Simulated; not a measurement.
Runs of the program on BiS. It takes space group Pm-3m (No. 221, cubic). The conventional cell has a = 4.003 Å, b = 4.003 Å, c = 4.003 Å, α = 90.00°, β = 90.00°, γ = 90.00°. Bi (site symmetry m-3m) has 8 S at 3.47 Å as nearest neighbours. S (site symmetry m-3m) has 8 Bi at 3.47 Å as nearest neighbours. The cell was built by a generator and needn't be a form met in nature.

```tsv
task	level	cell	cutoff (eV)	points for each segment of the path	gap on the mesh (eV)	pressure (GPa)	relaxed volume (Å³/atom)
band structure	r2SCAN	as given	500	14	none	-11.9	-
relaxation of cell and atoms	revPBE	relaxed	420	-	none	0.0	(a)
relaxation of cell and atoms	BLYP	relaxed	420	-	none	0.0	25.19
band structure	BLYP	as given	420	14	none	-7.9	-
```

Alike in all rows: potentials or basis built-in PAW; no spin polarisation; k mesh 7 × 7 × 7; smearing fermi-dirac 0.05 eV.

Task: Fill in the values left out.

Result: (a) 23.70.

Caveats: spin-orbit coupling is left out, which moves the levels of the heavy elements; the PAW data sets come from PBE, with cores solved anew for the run's functional, which leaves a small shift of forces and pressure; the volume moved by over 15 % (some runs); the plane-wave basis is chosen anew once the cell has moved, so the energies of steps on either side of that aren't comparable (some runs).

A k mesh can miss the band edges, and the runs leave out spin-orbit coupling on Bi.

A gap of «none» marks a metal or a gap under the smearing width.

Runs at the PBE level aren't shown here.

Wall time of the runs with 2 atoms in the input: BLYP band structure, 2 s; revPBE cell relaxation, 5.1 s; r2SCAN band structure, 5.3 s; BLYP cell relaxation, 5.5 s. They ran on 2 threads of Arm Neoverse V1. Launch command: `dft run input.yaml --threads 2 --pin off --max-ram 5632MiB --backend cpu --events-out ev --progress --plain --runs-dir out`. Each time covers all that its run computed. The hosts were shared, so the times are rough. The program was a development build.
